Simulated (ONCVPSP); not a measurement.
**An ONCV potential for copper, from input to tests**

Aim: build the potential from the settings below, then test how well it stands in for the atom: other configurations, scattering, ghost states and the plane-wave cutoff that it needs.

Program: ONCVPSP 4.0.1.1 (patched build). Reference atom: PBE, scalar-relativistic, spherical and spin-unpolarised. All values are calculated.

### Step 1. Settings

The settings as typed:

```json
{
 "element": "copper (Cu, Z = 29)",
 "type": "optimised norm-conserving Vanderbilt (ONCV)",
 "frozen core": "[Ne]",
 "valence charge": "19",
 "reference configuration": "3s2 3p6 3d10 4s0.75 4p0.25",
 "partial waves": "3s+4s: rc 1.05 bohr, ncon 4, nbas 8, qcut 12.8 1/bohr, 2 projectors; 3p+4p: rc 1.35 bohr, ncon 4, nbas 8, qcut 8.3 1/bohr, 2 projectors; 3d: rc 0.90 bohr, ncon 4, nbas 9, qcut 17.9 1/bohr, 3 projectors, debl 1 Ha",
 "local potential": "polynomial inside 0.80 bohr (lpopt 4, dvloc0 6 Ha)",
 "core correction": "not asked for"
}
```

An earlier all-electron run gives the scale for the radii.

All-electron outer shells of the reference configuration (PBE, scalar-relativistic, ld1.x):

| shell | level (eV) | outermost node (bohr) | outermost maximum (bohr) |
| --- | --- | --- | --- |
| 2s | -1063.03 | 0.07 | 0.20 |
| 2p | -917.54 | – | 0.16 |
| 3s | -115.30 | 0.29 | 0.61 |
| 3p | -72.75 | 0.26 | 0.62 |
| 3d | -5.64 | – | 0.60 |
| 4s | -5.04 | 0.89 | 2.24 |
| 4p | -1.02 | 0.97 | 3.56 |

### Step 2. The generation run

Contents of Cu.dat:

```
# ATOM AND REFERENCE CONFIGURATION
# atsym  z   nc   nv     iexc    psfile
  Cu 29.00    3    5        4      upf
#
#   n    l    f
    1    0    2.00
    2    0    2.00
    2    1    6.00
    3    0    2.00
    3    1    6.00
    3    2   10.00
    4    0    0.75
    4    1    0.25
#
# PSEUDOPOTENTIAL AND OPTIMIZATION
# lmax
    2
#
#   l,   rc,      ep,       ncon, nbas, qcut
    0    1.05    0.00    4    8   12.80
    1    1.35    0.00    4    8    8.30
    2    0.90    0.00    4    9   17.90
#
# LOCAL POTENTIAL
# lloc, lpopt,  rc(5),   dvloc0
    4    4    0.80    6.00
#
# VANDERBILT-KLEINMAN-BYLANDER PROJECTORs
# l, nproj, debl
    0    2    3.50
    1    2    1.90
    2    3    1.00
#
# MODEL CORE CHARGE
# icmod, fcfact, rcfact
    0    0.00    0.00
#
# LOG DERIVATIVE ANALYSIS
# epsh1, epsh2, depsh
   -6.00    5.00    0.04
#
# OUTPUT GRID
# rlmax, drl
    6.00    0.01
#
# TEST CONFIGURATIONS
# ncnf
    4
# nvcnf
#   n    l    f
    5
    3    0    2.00
    3    1    6.00
    3    2   10.00
    4    0    1.00
    4    1    0.00
#
    5
    3    0    2.00
    3    1    6.00
    3    2   10.00
    4    0    0.00
    4    1    0.00
#
    5
    3    0    2.00
    3    1    6.00
    3    2    9.00
    4    0    0.00
    4    1    0.00
#
    5
    3    0    2.00
    3    1    6.00
    3    2   10.00
    4    0    0.50
    4    1    0.00
#
```

Launch:

```
$ oncvpsp.x < Cu.dat > Cu.out
```

What the program wrote to Cu.out (without the consistency checks and plot data):

```text
ONCVPSP  (Optimized Norm-Conservinng Vanderbilt PSeudopotential)
scalar-relativistic version 4.0.1.1, modified

#   n    l    f        energy (Ha)
    1    0    2.00    -3.2529656E+02
    2    0    2.00    -3.9065817E+01
    2    1    6.00    -3.3718988E+01
    3    0    2.00    -4.2373485E+00
    3    1    6.00    -2.6734696E+00
    3    2   10.00    -2.0720347E-01
    4    0    0.75    -1.8521822E-01
    4    1    0.25    -3.7557355E-02

Reference configufation results
  iterations    46
  all-electron total energy (Ha)   -1.65481287D+03

Begin loop to  construct optimized pseudo wave functions
and semi-local pseudopoentials for all angular momenta

Calculating optimized projector #   1

 for l=   0

    Fraction of norm inside rc  0.891665
    Optimizing pswf for qcut=  12.78 a_B^-1,  ecut=  81.67 Ha
    Residual kinetic energy error=  5.50D-07 Ha

    Energy error per electron        Cutoff
         Ha          eV             Ha
         0.01000     0.27211       43.59
         0.00100     0.02721       55.68
         0.00010     0.00272       65.52
         0.00001     0.00027       73.10

Calculating optimized projector #   2

 for l=   0

    Fraction of norm inside rc  0.024121
    Optimizing pswf for qcut=  12.78 a_B^-1,  ecut=  81.67 Ha
    Residual kinetic energy error=  1.80D-07 Ha

    Energy error per electron        Cutoff
         Ha          eV             Ha
         0.01000     0.27211       26.13
         0.00100     0.02721       44.96
         0.00010     0.00272       57.95
         0.00001     0.00027       68.02

Calculating optimized projector #   1

 for l=   1

    Fraction of norm inside rc  0.954343
    Optimizing pswf for qcut=   8.30 a_B^-1,  ecut=  34.44 Ha
    Residual kinetic energy error=  4.02D-04 Ha

    Energy error per electron        Cutoff
         Ha          eV             Ha
         0.01000     0.27211       26.73
         0.00100     0.02721       32.14
         0.00010     0.00272       71.76
         0.00001     0.00027      116.90

Calculating optimized projector #   2

 for l=   1

    Fraction of norm inside rc  0.009922
    Optimizing pswf for qcut=   8.30 a_B^-1,  ecut=  34.44 Ha
    Residual kinetic energy error=  2.13D-05 Ha

    Energy error per electron        Cutoff
         Ha          eV             Ha
         0.01000     0.27211       15.19
         0.00100     0.02721       23.94
         0.00010     0.00272       30.54
         0.00001     0.00027       37.94

   Wellstate for l =  2  n =  4
     eigenvalue =   0.7928
     asymptotic potential =   1.2928
     half-point radius =  3.5966

   Wellstate for l =  2  n =  5
     eigenvalue =   1.7928
     asymptotic potential =   2.2928
     half-point radius =  3.8120

Calculating optimized projector #   1

 for l=   2

    Fraction of norm inside rc  0.528355
    Optimizing pswf for qcut=  17.91 a_B^-1,  ecut= 160.35 Ha
    Residual kinetic energy error=  1.74D-05 Ha

    Energy error per electron        Cutoff
         Ha          eV             Ha
         0.01000     0.27211       99.20
         0.00100     0.02721      119.81
         0.00010     0.00272      136.27
         0.00001     0.00027      539.87

Calculating optimized projector #   2

 for l=   2

    Fraction of norm inside rc  0.076880
    Optimizing pswf for qcut=  17.91 a_B^-1,  ecut= 160.35 Ha
    Residual kinetic energy error=  2.65D-07 Ha

    Energy error per electron        Cutoff
         Ha          eV             Ha
         0.01000     0.27211       82.84
         0.00100     0.02721      107.17
         0.00010     0.00272      127.02
         0.00001     0.00027      141.84

Calculating optimized projector #   3

 for l=   2

    Fraction of norm inside rc  0.051065
    Optimizing pswf for qcut=  17.91 a_B^-1,  ecut= 160.35 Ha
    Residual kinetic energy error=  3.93D-07 Ha

    Energy error per electron        Cutoff
         Ha          eV             Ha
         0.01000     0.27211       82.74
         0.00100     0.02721      107.90
         0.00010     0.00272      128.46
         0.00001     0.00027      143.71

Construct Vanderbilt / Kleinmman-Bylander projectors

B matrix Hermiticity error, ll=   0
   1   2    4.3885E-04

  Orthonormal projector coefficients  1.1778E+01 -5.1712E-01

B matrix Hermiticity error, ll=   1
   1   2    1.2775E-04

  Orthonormal projector coefficients -2.3559E+00 -1.1751E+00

B matrix Hermiticity error, ll=   2
   1   2    1.1934E-04
   1   3   -2.1148E-04
   2   3    4.4816E-05

  Orthonormal projector coefficients -3.7958E+01 -1.7284E+01 -3.6629E+00

Pseudoatom total energy -195.174336

Diagnostic tests using Vanderbilt-Kleinman-Bylander pseudopotentials
  1 or more projectors used as specified by nproj input data

   l    rcore       rmatch      e in        delta e   norm test  slope test

   0   1.0520890   1.0840327  -4.2373485  -0.0000349   1.0002976   1.0002913
   0   1.0520890   1.0840327  -0.1852182   0.0000051   1.0000383   1.0000602

   1   1.3525947   1.3936624  -2.6734696  -0.0000058   1.0002255   1.0002205
   1   1.3525947   1.3936624  -0.0375574   0.0000016   1.0000523   1.0000480

   2   0.9005441   0.9278866  -0.2072035   0.0000013   1.0001464   1.0001346
   2   0.9005441   0.9278866   0.7927965  -0.0000096   1.0003218   1.0003218
   2   0.9005441   0.9278866   1.7927965  -0.0000167   1.0003884   1.0003884

 Testing for bound ghosts
   n   l    E NL Schr. Eq   E Basis Diag.   E Cutoff

   1   0       -4.237383       -4.237362    237.98
   2   0       -0.185213        0.170174    237.98

   2   1       -2.673475       -2.673467    166.36
   3   1       -0.037556        0.221329    166.36

   3   2       -0.207202       -0.166126    682.77

 Testing for highly-localized positive-energy ghosts
       l    <radius>/rc     E Basis Diag.   E Cutoff

Test configuration 0

   n   l     f        eae           eps        diff
   1   0  2.0000 -325.29655618
   2   0  2.0000  -39.06581687
   2   1  6.0000  -33.71898781
   3   0  2.0000   -4.23734846   -4.23738338   -3.49D-05
   3   1  6.0000   -2.67346961   -2.67347544   -5.83D-06
   3   2 10.0000   -0.20720347   -0.20720214    1.33D-06
   4   0  0.7500   -0.18521822   -0.18521315    5.07D-06
   4   1  0.2500   -0.03755736   -0.03755573    1.62D-06

    Total energies and differences
      AE_ref= -1.65481287D+03  AE_tst= -1.65481287D+03  dif=  0.00D+00
      PS_ref= -1.95174336D+02  PS_tst= -1.95174336D+02  dif= -6.76D-12
      PSP excitation error=  6.76D-12

Test configuration 1

psatom: WARNING lschvkbb convergence error n,l,iter=   3   2  35
ea(ii),et,emin,emax -2.031536E-01 -1.828382E-01 -1.828382E-01 -1.828382E-01
run_config: WARNING for fully non-local PS atom, stg. 1
 WARNING no output for configuration 2

Test configuration 2

   n   l     f        eae           eps        diff
   1   0  2.0000 -325.59186900
   2   0  2.0000  -39.35290449
   2   1  6.0000  -34.00678728
   3   0  2.0000   -4.53200588   -4.53164960    3.56D-04
   3   1  6.0000   -2.96913099   -2.96927274   -1.42D-04
   3   2 10.0000   -0.50194273   -0.50193953    3.20D-06

    Total energies and differences
      AE_ref= -1.65481287D+03  AE_tst= -1.65454971D+03  dif=  2.63D-01
      PS_ref= -1.95174336D+02  PS_tst= -1.94911203D+02  dif=  2.63D-01
      PSP excitation error=  2.84D-05

Test configuration 3

psatom: WARNING lschvkbb convergence error n,l,iter=   3   1   3
ea(ii),et,emin,emax -3.755573E-02 -4.131131E-02 -4.131131E-02 -4.131131E-02
run_config: WARNING for fully non-local PS atom, stg. 1
 WARNING no output for configuration 4

Test configuration 4

psatom: WARNING lschvkbb convergence error n,l,iter=   3   2  51
ea(ii),et,emin,emax -3.131510E-01 -3.444661E-01 -3.444661E-01 -3.444661E-01
run_config: WARNING for fully non-local PS atom, stg. 1
 WARNING no output for configuration 5
```

Run time: 6.1 s. Hardware: 1 thread of Intel Xeon Platinum 8375C at 2.90GHz, shared host.

Partial waves on a coarse radial grid (AE all-electron, PS pseudo):

| r (bohr) | 3d AE | 3d PS |
| --- | --- | --- |
| 0.068 | 0.0428 | 0.0118 |
| 0.135 | 0.1923 | 0.0833 |
| 0.202 | 0.3913 | 0.2391 |
| 0.270 | 0.5856 | 0.4602 |
| 0.338 | 0.7431 | 0.6897 |
| 0.405 | 0.8550 | 0.8701 |
| 0.473 | 0.9271 | 0.9787 |
| 0.540 | 0.9633 | 1.0161 |
| 0.608 | 0.9729 | 1.0080 |
| 0.675 | 0.9630 | 0.9790 |
| 0.742 | 0.9400 | 0.9445 |
| 0.810 | 0.9081 | 0.9085 |
| 0.878 | 0.8710 | 0.8709 |
| 0.945 | 0.8319 | 0.8318 |
| 1.013 | 0.7912 | 0.7911 |
| 1.080 | 0.7514 | 0.7513 |
| 1.148 | 0.7119 | 0.7118 |
| 1.215 | 0.6743 | 0.6742 |
| 1.283 | 0.6377 | 0.6376 |
| 1.350 | 0.6035 | 0.6034 |
| 1.418 | 0.5706 | 0.5705 |
| 1.485 | 0.5400 | 0.5399 |
| 1.553 | 0.5106 | 0.5106 |
| 1.620 | 0.4834 | 0.4834 |
| 1.688 | 0.4575 | 0.4574 |
| 1.755 | 0.4334 | 0.4333 |

### Step 3. Transferability, from the output's test configurations

3 tests gave no usable energy difference (3s2 3p6 3d10 4s1 4p0; 3s2 3p6 3d9 4s0 4p0; 3s2 3p6 3d10 4s0.5 4p0).

Energies count from the reference configuration 3s2 3p6 3d10 4s0.75 4p0.25; the error is all-electron less pseudo.

```csv
valence configuration,charge,ΔE all-electron (eV),error AE − PS (meV)
3s2 3p6 3d10 4s0 4p0,+1,7.161,+0.8
```

### Step 4. Scattering by logarithmic derivatives

Taken from the files of the generation run. The phase is arctan(r·R′/R) of the radial function R, unwrapped, with energies in Ha. A pole is an energy at which the radial function vanishes at the test radius. The pseudo phase is shifted by a multiple of π to meet the all-electron one at the reference energy. Levels narrower than the energy grid can be missing from the poles. The last column is the largest difference on the grid between −0.5 and +0.5 Ha.

| channel | radius (bohr) | reference (Ha) | poles AE | poles PS | window around the reference with phases within 0.05 rad (Ha) | largest difference near zero (rad) |
| --- | --- | --- | --- | --- | --- | --- |
| s | 1.06 | -0.19 | -2.69 | -2.69 | the whole range | 0.000 |
| p | 1.37 | -0.04 | -2.25 | -2.25 | the whole range | 0.000 |
| d | 0.91 | -0.21 | 2.89 | 2.89 | the whole range | 0.000 |

Phases (rad) along the scan:

| E (Ha) | s AE | s PS | d AE | d PS |
| --- | --- | --- | --- | --- |
| -5.96 | 0.138 | 0.138 | 1.061 | 1.061 |
| -5.40 | -0.509 | -0.509 | 1.013 | 1.013 |
| -4.84 | -0.997 | -0.997 | 0.953 | 0.953 |
| -4.28 | -1.262 | -1.262 | 0.872 | 0.873 |
| -3.72 | -1.414 | -1.414 | 0.763 | 0.763 |
| -3.16 | -1.511 | -1.511 | 0.608 | 0.608 |
| -2.60 | -1.581 | -1.581 | 0.382 | 0.382 |
| -2.04 | -1.637 | -1.637 | 0.063 | 0.063 |
| -1.48 | -1.684 | -1.684 | -0.323 | -0.323 |
| -0.92 | -1.727 | -1.727 | -0.685 | -0.685 |
| -0.36 | -1.770 | -1.770 | -0.960 | -0.960 |
| 0.20 | -1.813 | -1.813 | -1.152 | -1.152 |
| 0.76 | -1.860 | -1.860 | -1.287 | -1.287 |
| 1.32 | -1.914 | -1.914 | -1.387 | -1.387 |
| 1.88 | -1.979 | -1.979 | -1.464 | -1.464 |
| 2.44 | -2.059 | -2.060 | -1.527 | -1.527 |
| 3.00 | -2.166 | -2.166 | -1.581 | -1.581 |
| 3.56 | -2.312 | -2.314 | -1.629 | -1.629 |
| 4.12 | -2.520 | -2.523 | -1.675 | -1.675 |
| 4.68 | -2.811 | -2.818 | -1.719 | -1.719 |

### Step 5. Convergence and ghost test

Read off the output, the cutoffs (Ha) at which the residual kinetic energy of the hardest occupied pseudo-wave falls to 1 and 0.1 mHa per electron: 120 Ha and 136 Ha.

The program's own ghost test: no bound ghost flagged; no localised positive-energy state flagged.

Cutoff (Ha) at which the first wave of each channel reaches a given error (Ha per electron):

| error | s | p | d |
| --- | --- | --- | --- |
| 1.0e-02 | 43.6 | 26.7 | 99.2 |
| 3.2e-03 | 50.3 | 29.5 | 109.8 |
| 1.0e-03 | 55.7 | 32.1 | 119.8 |
| 3.2e-04 | 61.2 | 35.7 | 128.7 |
| 1.0e-04 | 65.5 | 71.8 | 136.3 |
| 3.2e-05 | 69.3 | 106.8 | 147.6 |
| 1.0e-05 | 73.1 | 116.9 | 539.9 |

### Step 6. Results

| quantity | value |
| --- | --- |
| cutoffs for 1 and 0.1 mHa per electron, occupied waves | 120 Ha and 136 Ha |
| bound ghosts | none found |
| GHOST(+) flags | none at low energy |
| largest test error (AE − PS) | +0.8 meV, for 3s2 3p6 3d10 4s0 4p0 (3 tests unsolved) |
| largest phase difference near zero energy, channels read | 0.000 rad |

The worst unpolarised test, 3s2 3p6 3d10 4s0 4p0, is off by 0.8 meV on 7.2 eV; by total energies transferability rates as very good where solved. Of the tests 3 gave no usable energy difference, which is a warning in itself. It counts as very hard, with 120 Ha needed at the looser tolerance. At the looser tolerance the 3d wave is the slowest; 3s needs 56 Ha. It is free of bound ghosts as far as tested. Near zero energy the phases of the channels with partial waves agree within 0.001 rad. These are tests on the free atom; a crystal test is still owed.
